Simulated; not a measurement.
# MgZrH4: one candidate of a structure search, part 2 of 2

Aim: relax a trial structure of MgZrH4 and see where it ends.

DFT PBE, scalar-relativistic, plane waves, PAW. Earlier steps stand in the parts before.

## 4. Another rough relaxation

The end of the coarse run is made exact in the group found at a tolerance of 0.06 Å and reduced to its primitive cell.

input.yaml reads:

```yaml
crystal:
  lattice:
    - [3.2917920723, 0.0, 0.0]
    - [0.0, 3.2917920723, 0.0]
    - [0.0, 0.0, 5.7526859773]
  atoms:
    - { symbol: Mg, position: [0.0, 0.0, 0.0] }
    - { symbol: Zr, position: [0.5, 0.5, 0.5] }
    - { symbol: H, position: [0.0, 0.0, 0.6441814156] }
    - { symbol: H, position: [0.5, 0.0, 0.0] }
    - { symbol: H, position: [0.0, 0.5, 0.0] }
    - { symbol: H, position: [0.0, 0.0, 0.3558185844] }
basis:
  ecutwfc: 420
kpoints:
  mp_grid: { grid: [6, 6, 4] }
hamiltonian:
  xc: pbe
scf:
  occupations: { method: gaussian, width: 0.1 }
  lower_state_search: "off"
output:
  forces: true
  stress: true
  eigenvalues: true
relax:
  adjacent_minimum: "off"
  f_tol: 0.04
  max_steps: 70
  cell: { stress_tol: 0.4 }
```

Command:

```sh
> dft run input.yaml --threads 1 --pin off --max-ram 2048MiB --backend cpu --events-out ev --progress --plain --runs-dir out
```

Output:

```text
Warning: RAYON_NUM_THREADS=1 ignored (pool sized by the plan → 1); use --threads N
Engine: dft, aarch64-unknown-linux-gnu
Pseudopotentials: kind: paw
Pseudopotential: Mg, paw, valence charge 10, recommended cutoff 420 eV (normal), Mg.paw
Pseudopotential: Zr, paw, valence charge 12, recommended cutoff 420 eV (normal), Zr.paw
Pseudopotential: H, paw, valence charge 1, recommended cutoff 420 eV (normal), H.paw
Functional definition: PBE
  parameter kappa = 0.804
  parameter beta = 0.06672455060314922
  exchange = pbe_x(kappa = kappa, mu = beta*pi^2/3)
  correlation = pbe_c(beta = beta)
Crystal: 6 atoms, lattice volume = 62.336 Å³
Basis set: ecut = 420 eV, 1235 PW (Γ), exchange–correlation on 48×48×80 points (8 copies of the dense FFT grid, shifted against one another)
Bands: 19, of which v1, the nominal top of the filled ones, is band 13 counted from 1 (12 counted from 0)
Symmetry: 16 space group operations
Space group: P4/mmm (ITA 123), of the structure as read, at distance tolerance 4.0e-5 Å
k-points: 30 of 144
Non-local potential: Mg, projectors of the file, l = 0: 3, l = 1: 2, l = 2: 1
Non-local potential: Zr, projectors of the file, l = 0: 3, l = 1: 2, l = 2: 2, l = 3: 2
Non-local potential: H, projectors of the file, l = 0: 2, l = 1: 1
PAW form: soft (Blöchl's): semilocal exchange-correlation on the pseudo side does not see the compensation charge
PAW one-centre angular grid: Mg, 110 points (default); XC on 64 Gauss nodes
PAW one-centre angular grid: Zr, 590 points (default); XC on 64 Gauss nodes
PAW one-centre angular grid: H, 110 points (default); XC on 64 Gauss nodes
Initial density: superposition of atomic densities (neutral atoms: chi_scale 0, normalization atom), corrected by the library's trained network
Initial wavefunctions: pseudopotential atomic-orbital guess
Functional: x = pbe(κ = 0.804, μ = 0.2195149727645171), c = pbe(β = 0.06672455060314922)
SCF iter   1: F=—  HF=-6169.281462 eV  |F-HF|=—  |Δ(HF+E_count)|=         —  Δρ=8.31e-3  dr2=8.05e-2  ethr=1.77e-3  ⟨swp⟩=5.0  Hψ=2631  notcnv=0
preconditioner: auto → none  [insulator: Δε(μ)=0.126 eV  Ē_g=6.386 eV  σ=0.100 eV  W_gap=0.61  n_scr=16 (ndim 8)  ℏωp=14.9 eV  f_vac=0.000  D(μ)=1.07/eV (n_scr^D=2)  ε∞_Penn≈6.4]
SCF iter   2: F=—  HF=-6169.263296 eV  |F-HF|=—  |Δ(HF+E_count)|=   1.82e-2  Δρ=3.66e-3  dr2=1.05e-2  ethr=3.09e-4  ⟨swp⟩=1.2  Hψ=820  notcnv=0  defer=5
SCF iter   3: F=—  HF=-6169.261858 eV  |F-HF|=—  |Δ(HF+E_count)|=   1.44e-3  Δρ=7.42e-4  dr2=1.60e-4  ethr=4.06e-5  ⟨swp⟩=2.1  Hψ=692  notcnv=0  defer=5
SCF iter   4: F=—  HF=-6169.261922 eV  |F-HF|=—  |Δ(HF+E_count)|=   6.43e-5  Δρ=1.49e-4  dr2=7.61e-6  ethr=6.16e-7  ⟨swp⟩=2.6  Hψ=930  notcnv=0  defer=5
SCF iter   5: F=—  HF=-6169.261830 eV  |F-HF|=—  |Δ(HF+E_count)|=   9.21e-5  Δρ=2.27e-5  dr2=1.77e-7  ethr=2.93e-8  ⟨swp⟩=2.0  Hψ=914  notcnv=0  defer=5
SCF iter   6: F=-6169.261830 eV  HF=-6169.261830 eV  |F-HF|=2.53e-10  |Δ(HF+E_count)|=   1.01e-7  Δρ=3.72e-6  dr2=6.62e-9  ethr=3.85e-10  ⟨swp⟩=8.0  Hψ=2558  notcnv=0
SCF 1 converged in 6 iterations: F = -6169.261830 eV  dr2 = 6.62e-9
relax step   1: F+E_penalty+E_count = -6169.26183032 eV  Δ(F+E_penalty+E_count) = +0.000e0 eV  max|allowed force component| = 1.077e-2 eV/Å  Δτ_max = 0.0000 Å  P = -1.113 GPa  Ω = 62.336 Å³  (6 SCF iters, dr2 threshold 1.00e-7 eV, accepted)
Crystal: 6 atoms, lattice volume = 61.559 Å³
Basis set: ecut = 420 eV, 1211 PW (Γ), exchange–correlation on 48×48×80 points (8 copies of the dense FFT grid, shifted against one another)
Initial density: handed on by an earlier stage of this run
Initial wavefunctions: those handed on with the density
iter 1 solved again at ethr=9.36e-6 eV; its pass at ethr=3.10e-3 eV (dr2=2.43e-3 eV) is discarded
SCF iter   1: F=—  HF=-6169.268326 eV  |F-HF|=—  |Δ(HF+E_count)|=         —  Δρ=2.01e-3  dr2=2.45e-3  ethr=9.36e-6  ⟨swp⟩=1.7  Hψ=3110  notcnv=0
preconditioner: auto → none  [insulator: Δε(μ)=0.114 eV  Ē_g=6.348 eV  σ=0.100 eV  W_gap=0.57  n_scr=16 (ndim 8)  ℏωp=15.0 eV  f_vac=0.000  D(μ)=1.08/eV (n_scr^D=2)  ε∞_Penn≈6.6]
SCF iter   2: F=—  HF=-6169.267683 eV  |F-HF|=—  |Δ(HF+E_count)|=   6.43e-4  Δρ=8.32e-4  dr2=3.93e-4  ethr=9.36e-6  ⟨swp⟩=1.1  Hψ=578  notcnv=0
SCF iter   3: F=—  HF=-6169.267512 eV  |F-HF|=—  |Δ(HF+E_count)|=   1.72e-4  Δρ=8.46e-5  dr2=3.01e-6  ethr=1.51e-6  ⟨swp⟩=2.0  Hψ=667  notcnv=0
iter 4 did not close the SCF: its close was put off for the readings that it lacked (scf_convergence_deferred on its scf_iter line)
SCF iter   4: F=-6169.267512 eV  HF=-6169.267512 eV  |F-HF|=2.87e-8  |Δ(HF+E_count)|=   1.72e-7  Δρ=2.39e-5  dr2=2.57e-7  ethr=1.16e-8  ⟨swp⟩=2.1  Hψ=761  notcnv=0
iter 5 did not close the SCF: its close was put off for the readings that it lacked (scf_convergence_deferred on its scf_iter line)
SCF iter   5: F=-6169.267512 eV  HF=-6169.267512 eV  |F-HF|=5.90e-9  |Δ(HF+E_count)|=   1.11e-7  Δρ=3.82e-6  dr2=5.31e-9  ethr=9.87e-10  ⟨swp⟩=2.1  Hψ=770  notcnv=0
SCF iter   6: F=-6169.267512 eV  HF=-6169.267512 eV  |F-HF|=1.09e-11  |Δ(HF+E_count)|=   6.84e-9  Δρ=4.55e-7  dr2=7.01e-11  ethr=2.04e-11  ⟨swp⟩=2.0  Hψ=1654  notcnv=0
SCF 2 converged in 6 iterations: F = -6169.267512 eV  dr2 = 7.01e-11
relax step   2: F+E_penalty+E_count = -6169.26751197 eV  Δ(F+E_penalty+E_count) = -5.682e-3 eV  max|allowed force component| = 3.528e-2 eV/Å  Δτ_max = 0.0079 Å  P = +0.099 GPa  Ω = 61.559 Å³  energy of the carried Pulay correction = +6.815e-4 eV  (6 SCF iters, dr2 threshold 6.00e-7 eV, accepted)
Initial wavefunctions: pseudopotential atomic-orbital guess (no wavefunctions were taken with the density)
iter 1 solved again at ethr=4.60e-8 eV; its pass at ethr=3.10e-3 eV (dr2=1.20e-5 eV) is discarded
SCF iter   1: F=—  HF=-6169.266921 eV  |F-HF|=—  |Δ(HF+E_count)|=         —  Δρ=4.23e-5  dr2=1.37e-7  ethr=4.60e-8  ⟨swp⟩=3.4  Hψ=4153  notcnv=0
preconditioner: auto → none  [insulator: Δε(μ)=0.122 eV  Ē_g=6.334 eV  σ=0.100 eV  W_gap=0.61  n_scr=16 (ndim 8)  ℏωp=15.0 eV  f_vac=0.000  D(μ)=1.10/eV (n_scr^D=2)  ε∞_Penn≈6.6]
SCF iter   2: F=—  HF=-6169.266855 eV  |F-HF|=—  |Δ(HF+E_count)|=   6.59e-5  Δρ=2.14e-5  dr2=3.20e-8  ethr=5.28e-10  ⟨swp⟩=2.1  Hψ=974  notcnv=0
iter 3 did not close the SCF: its close was put off for the readings that it lacked (scf_convergence_deferred on its scf_iter line)
SCF iter   3: F=-6169.266855 eV  HF=-6169.266855 eV  |F-HF|=9.44e-9  |Δ(HF+E_count)|=   2.23e-7  Δρ=4.31e-6  dr2=1.74e-9  ethr=1.23e-10  ⟨swp⟩=2.0  Hψ=720  notcnv=0
iter 4 did not close the SCF: its close was put off for the readings that it lacked (scf_convergence_deferred on its scf_iter line)
SCF iter   4: F=-6169.266855 eV  HF=-6169.266855 eV  |F-HF|=1.00e-10  |Δ(HF+E_count)|=   9.98e-9  Δρ=7.32e-7  dr2=2.03e-10  ethr=6.68e-12  ⟨swp⟩=2.0  Hψ=740  notcnv=0
iter 5 did not close the SCF: its close was put off for the readings that it lacked (scf_convergence_deferred on its scf_iter line)
SCF iter   5: F=-6169.266855 eV  HF=-6169.266855 eV  |F-HF|=1.64e-11  |Δ(HF+E_count)|=  1.27e-10  Δρ=2.32e-7  dr2=1.63e-11  ethr=1.00e-12  ⟨swp⟩=2.0  Hψ=718  notcnv=0
SCF iter   6: F=-6169.266855 eV  HF=-6169.266855 eV  |F-HF|=1.82e-12  |Δ(HF+E_count)|=  1.82e-11  Δρ=7.28e-8  dr2=1.41e-12  ethr=1.00e-12  ⟨swp⟩=1.8  Hψ=1359  notcnv=0
SCF 3 converged in 6 iterations: F = -6169.266855 eV  dr2 = 1.41e-12
relax step   3: F+E_penalty+E_count = -6169.26685505 eV  Δ(F+E_penalty+E_count) = +6.569e-4 eV  max|allowed force component| = 3.527e-2 eV/Å  Δτ_max = 0.0000 Å  P = +0.092 GPa  Ω = 61.559 Å³  stress off target by 9.79e-2 GPa  SCF on the basis re-selected at this cell (its energy is not comparable with the rows above)  (6 SCF iters)
basis re-selected at this cell: Δ(F+E_penalty+E_count) = +6.569e-4 eV, ΔP = -0.007 GPa vs the last step (what re-selecting the basis moved, of the pressure what is left beyond the Pulay correction that the steps carried, after the strain that the cell walked since its last selection, with what the two solves' SCF thresholds leave and, on support functions, any second-order correction that the steps lacked; it is no measure of the basis error at this ecutwfc). This SCF's stress stands 9.79e-2 GPa from its target on what of the cell is left free (relax.cell.stress_tol is 4.00e-1 GPa) and its largest allowed force component is 3.53e-2 eV/Å (relax.f_tol is 4.00e-2 eV/Å): within both
SCF converged after 6 iterations
Free energy (F): -6169.266855 eV
Harris-Foulkes:  -6169.266855 eV  (|F-HF|=1.82e-12)
Internal energy: -6169.261371 eV  (E = F + TS)
E sigma→0 (E₀):  -6169.264113 eV
Entropy (-TS):   -0.005484 eV (-0.914 meV/atom)
Fermi energy:    7.575159 eV
--- Per-component energies (eV) ---
  E_band       = -502.823641
  E_kinetic    = 461.819318
  E_local      = -2453.767931  (includes V_loc(G=0)·N_el)
  E_nonlocal   = 181.486832
  E_hartree    = 844.758774
  E_xc         = -226.361550
  E_vxc        = -274.509067  (∫ρ·V_xc dr)
  E_paw        = -3246.770840  (= ΣΔE_a)
  E_vpaw       = -107.365510  (= ΣTr[D̂ρ^β])
  E_aug_tail   = -0.004827  (compensation charges beyond the density's cutoff)
  E_ewald      = -1730.421147
  E_smearing   = -0.005484  (= −TS)
  E_closure    = 0.000000  (closes the sum)
  Σ components = -6169.266855   (vs F -6169.266855, Δ=0.00e0)
--- Forces (eV/Å), atoms counted from 1 ---
  atom   1  Mg    -0.00000000     0.00000000     0.00000000
  atom   2  Zr    -0.00000000     0.00000000     0.00000000
  atom   3  H      0.00000000     0.00000000    -0.03527273
  atom   4  H      0.00000000    -0.00000000     0.00000000
  atom   5  H      0.00000000    -0.00000000     0.00000000
  atom   6  H      0.00000000     0.00000000     0.03527273
  max |Σ_I F_I| component: 3.16e-30 eV/Å
--- Stress (GPa, compression-positive) ---
        0.089070       0.000000       0.000000
        0.000000       0.089070       0.000000
        0.000000       0.000000       0.097882
  P = ⅓ Tr σ = 0.0920 GPa (0.920 kbar)
--- Band table (eV; the first three rows and the last of 30) ---
  k-point 0: bands = ["-66.6245", "-42.5394", "-33.4356", "-33.3472", "-33.3472", "-20.7339", "-20.1884", "-20.1884", "-1.3026", "1.6266", "3.8111", "5.8669", "7.5094", "8.5602", "9.2272", "9.2272", "10.5304", "13.6712", "14.1681"]
  k-point 1: bands = ["-66.6245", "-42.5394", "-33.4356", "-33.3472", "-33.3472", "-20.7343", "-20.1884", "-20.1884", "-1.0412", "0.8514", "4.7462", "5.9376", "7.3878", "7.8916", "9.1945", "9.1945", "10.5309", "13.9086", "14.3849"]
  k-point 2: bands = ["-66.6245", "-42.5394", "-33.4356", "-33.3473", "-33.3473", "-20.7347", "-20.1884", "-20.1884", "-0.4519", "-0.0721", "6.0205", "6.0595", "6.6863", "7.2555", "9.1629", "9.1629", "10.5315", "14.0390", "14.9911"]
  k-point 29: bands = ["-66.6223", "-42.4687", "-33.4329", "-33.3707", "-33.3707", "-20.6460", "-20.5478", "-20.5478", "0.7895", "4.0919", "4.0919", "5.5690", "7.8677", "7.8677", "8.7947", "10.1856", "10.1856", "10.6208", "11.8113"]
--- Relaxed structure (2 steps of the walk, 2 accepted, 1 SCFs on fresh bases) ---
  F+E_penalty+E_count = -6169.26685505 eV   max|allowed force component| = 3.527e-2 eV/Å   (the final SCF, on the basis selected at the relaxed cell)
  cell:  # Å, volume = 61.5591 Å³
    - [3.266054997109965, -3.1978473127646195e-34, 0.0]
    - [-3.1978473127646195e-34, 3.266054997109965, 0.0]
    - [0.0, 0.0, 5.770919355602229]
  atoms:
    - { symbol: Mg, position: [1.3998265242809721e-36, 1.5236207067003776e-37, 0.0] }
    - { symbol: Zr, position: [0.5, 0.5, 0.5] }
    - { symbol: H, position: [1.628369630286029e-36, -7.61810353350189e-37, 0.6455615393958827] }
    - { symbol: H, position: [0.5, 1.5236207067005098e-37, 0.0] }
    - { symbol: H, position: [2.8567888250646586e-38, 0.5, 0.0] }
    - { symbol: H, position: [2.9996282663163688e-36, 1.5236207067003776e-37, 0.3544384606041174] }
```

Run time: 6.6 s. Hardware: 1 thread of Arm Neoverse V1, shared host; peak memory 0.34 GiB.

Step by step:

```csv
step,E - E(step 1) (eV/cell),largest force component (eV/Å),pressure (GPa),volume (Å³)
1,0.0000,0.0108,-1.11,62.34
2,-0.0057,0.0353,0.10,61.56
3,-0.0050,0.0353,0.09,61.56
```

Step 1 is the start. Step 3 repeats the geometry before it on a plane-wave basis chosen anew for that cell, so its energy need not be comparable with the rows above.

|  | before | after | change |
| --- | --- | --- | --- |
| a (Å) | 3.292 | 3.266 | -0.8 % |
| b (Å) | 3.292 | 3.266 | -0.8 % |
| c (Å) | 5.753 | 5.771 | +0.3 % |
| volume (Å³/atom) | 10.39 | 10.26 | -1.2 % |
| shortest distance (Å) | 1.646 | 1.633 | -0.8 % |
| space group (0.01 Å) | P4/mmm | P4/mmm | same |

The run keeps the 16 symmetry operations of the start, so it could not have lowered the symmetry.

## 5. Relaxation on the finer mesh

The end of the coarse run is made exact in the group found at a tolerance of 0.06 Å and reduced to its primitive cell.

input.yaml reads:

```yaml
crystal:
  lattice:
    - [3.2660549971, 0.0, 0.0]
    - [0.0, 3.2660549971, 0.0]
    - [0.0, 0.0, 5.7709193556]
  atoms:
    - { symbol: Mg, position: [0.0, 0.0, 0.0] }
    - { symbol: Zr, position: [0.5, 0.5, 0.5] }
    - { symbol: H, position: [0.0, 0.0, 0.6455615394] }
    - { symbol: H, position: [0.5, 0.0, 0.0] }
    - { symbol: H, position: [0.0, 0.5, 0.0] }
    - { symbol: H, position: [0.0, 0.0, 0.3544384606] }
basis:
  ecutwfc: 420
kpoints:
  mp_grid: { grid: [12, 12, 8] }
hamiltonian:
  xc: pbe
scf:
  occupations: { method: gaussian, width: 0.1 }
output:
  forces: true
  stress: true
  eigenvalues: true
relax:
  adjacent_minimum: "off"
  f_tol: 0.01
  max_steps: 80
  cell: { stress_tol: 0.05 }
```

Command:

```sh
> dft run input.yaml --threads 1 --pin off --max-ram 2048MiB --backend cpu --events-out ev --progress --plain --runs-dir out
```

Output, shortened:

```text
Warning: RAYON_NUM_THREADS=1 ignored (pool sized by the plan → 1); use --threads N
[...]
[... 5 set-up lines as earlier in the session ...]
[...]
Crystal: 6 atoms, lattice volume = 61.559 Å³
Basis set: ecut = 420 eV, 1211 PW (Γ), exchange–correlation on 48×48×80 points (8 copies of the dense FFT grid, shifted against one another)
Bands: 19, of which v1, the nominal top of the filled ones, is band 13 counted from 1 (12 counted from 0)
[... 1 set-up line as earlier in the session ...]
Space group: P4/mmm (ITA 123), of the structure as read, at distance tolerance 3.9e-5 Å
k-points: 140 of 1152
[...]
--- Relaxed structure (3 steps of the walk, 3 accepted, 1 SCFs on fresh bases) ---
  F+E_penalty+E_count = -6169.20386371 eV   max|allowed force component| = 1.933e-3 eV/Å   (the final SCF, on the basis selected at the relaxed cell)
  cell:  # Å, volume = 61.9876 Å³
    - [3.2716732653982095, 4.779193006366546e-34, 7.168789509549819e-34]
    - [4.779193006366546e-34, 3.2716732653982095, 7.965321677277575e-34]
    - [9.85196524775538e-34, 1.4074236068221971e-33, 5.791153656852533]
  atoms:
    - { symbol: Mg, position: [-4.42942039314254e-34, -1.693028877706537e-35, -2.50497850961052e-20] }
    - { symbol: Zr, position: [0.5, 0.5, 0.5] }
    - { symbol: H, position: [4.586246310726014e-34, -2.798680389678159e-35, 0.6447606838962999] }
    - { symbol: H, position: [0.5, 7.15218321806639e-35, -2.50497850961052e-20] }
    - { symbol: H, position: [-4.7472952028343785e-34, 0.5, -2.5049785096105198e-20] }
    - { symbol: H, position: [5.249637217908983e-34, -2.798680389678157e-35, 0.35523931610370013] }
```

Wall time 34 s (1 thread of Arm Neoverse V1, shared host); peak memory 0.43 GiB.

The steps of the relaxation:

| step | energy from step 1 (eV/cell) | largest force component (eV/Å) | pressure (GPa) | volume (Å³) |
| --- | --- | --- | --- | --- |
| 1 | 0.0000 | 0.0289 | 0.38 | 61.56 |
| 2 | -0.0002 | 0.0205 | 0.00 | 61.93 |
| 3 | -0.0002 | 0.0018 | -0.02 | 61.99 |
| 4 | -0.0006 | 0.0019 | -0.01 | 61.99 |

Step 1 is the start. Step 4 repeats the geometry before it on a plane-wave basis chosen anew for that cell, so its energy need not be comparable with the rows above.

|  | before | after | change |
| --- | --- | --- | --- |
| a (Å) | 3.266 | 3.272 | +0.2 % |
| b (Å) | 3.266 | 3.272 | +0.2 % |
| c (Å) | 5.771 | 5.791 | +0.4 % |
| volume (Å³/atom) | 10.26 | 10.33 | +0.7 % |
| shortest distance (Å) | 1.633 | 1.636 | +0.2 % |
| space group (0.01 Å) | P4/mmm | P4/mmm | same |

Forces and stress were held to the start's 16 operations: a distortion of lower symmetry was not tested.

## 6. Changed: occupations.method tetrahedron, width left out

Edit input.yaml of step 5 so:

```diff
@@ -19,7 +19,7 @@
 scf:
-  occupations: { method: gaussian, width: 0.1 }
+  occupations: { method: tetrahedron }
 output:
   forces: true
+  eigenvalues: true
   stress: true
-  eigenvalues: true
 relax:
```

Command:

```sh
> dft run input.yaml --threads 1 --pin off --max-ram 2048MiB --backend cpu --events-out ev --progress --plain --runs-dir out
```

Output, shortened:

```text
Warning: relax: with tetrahedron occupations the Hellmann–Feynman forces and the energy need not agree along the walk (scf.occupations.method in the input reference, under Limitations); prefer a smearing scheme for the relaxation and re-run the relaxed geometry with tetrahedron [...]
Warning: output.forces, output.stress, relax.cell or npt_langevin: where a Kohn–Sham band that disperses or a degenerate level is filled in part under the method tetrahedron, the forces or the stress that this run publishes need not agree with its energy (scf.occupations.method in the [...]
Warning: RAYON_NUM_THREADS=1 ignored (pool sized by the plan → 1); use --threads N
[...]
[... 5 set-up lines as earlier in the session ...]
[...]
Crystal: 6 atoms, lattice volume = 61.559 Å³
Basis set: ecut = 420 eV, 1211 PW (Γ), exchange–correlation on 48×48×80 points (8 copies of the dense FFT grid, shifted against one another)
[...]
       -0.000000       0.000000      -0.006172
  P = ⅓ Tr σ = 0.0036 GPa (0.036 kbar)
--- Band table (eV; the first three rows and the last of 140) ---
  k-point 0: bands = ["-66.6979", "-42.6112", "-33.5083", "-33.4211", "-33.4211", "-20.8215", "-20.2522", "-20.2522", "-1.3321", "1.5821", "3.8103", "5.8358", "7.4481", "8.5074", "9.1513", "9.1513", "10.4581", "13.6171", "14.0826"]
[...]
--- Relaxed structure (4 steps of the walk, 3 accepted, 1 SCFs on fresh bases) ---
  F+E_penalty+E_count = -6169.20028197 eV   max|allowed force component| = 6.651e-5 eV/Å   (the final SCF, on the basis selected at the relaxed cell)
  cell:  # Å, volume = 61.8640 Å³
    - [3.274133361998448, -3.1861286709110308e-34, 1.091249069787028e-32]
    - [-3.1861286709110308e-34, 3.274133361998448, -3.1861286709110308e-34]
    - [1.9140961052781882e-32, -5.629694427288789e-34, 5.770923643012518]
  atoms:
    - { symbol: Mg, position: [-1.4521273764002217e-35, -1.259214221967674e-35, -6.262446274026302e-21] }
    - { symbol: Zr, position: [0.5, 0.5, 0.5] }
    - { symbol: H, position: [-1.672969748713295e-34, -3.378379619913289e-36, 0.6443260391150991] }
    - { symbol: H, position: [0.5, 1.7122242164560444e-35, -6.262446274026297e-21] }
    - { symbol: H, position: [-3.4733965467233337e-35, 0.5, -6.262446274026301e-21] }
    - { symbol: H, position: [3.413027206356129e-34, -3.378379619913278e-36, 0.35567396088490094] }
```

It took 42 s on 1 thread of Arm Neoverse V1, shared host; peak memory 0.43 GiB.

| run | ending | energy change | pressure (GPa) | gap (eV) | force (eV/Å) | cycles | time |
| --- | --- | --- | --- | --- | --- | --- | --- |
| step 5 | converged | 0 | 0.0 | 0.00 | 0.00 | - | 34 s |
| variant | converged | -0.1 meV/atom (σ→0) | 0.0 | 0.00 | 0.00 | 37 | 42 s |

Changing the smearing moves the energy by -0.1 meV/atom (σ→0 values), and the final volume goes from 61.99 to 61.86 Å³.

## 7. Summary of results

The summary covers parts 1 to 2. Changes of volume or cell count from the first structure of part 1.

| quantity | value |
| --- | --- |
| symmetry at the end (tolerance 0.05 Å) | space group P4/mmm (No. 123) |
| conventional cell | a = 3.272 Å, b = 3.272 Å, c = 5.791 Å, α = 90.00°, β = 90.00°, γ = 90.00° |
| volume | 10.33 Å³/atom |
| energy over the elements (uncorrected; H, N, O, F and Cl as molecules) | +0.32 eV/atom |
| gap on the mesh | none (metal) |

**Reading.** The space group P4/mmm (No. 123) is kept, and the volume per atom shrinks by 33.2 % from the first guess. The formation energy is positive, so the separate elements lie lower. No finished test with a distortion of lower symmetry is shown, so the end may be a saddle point.
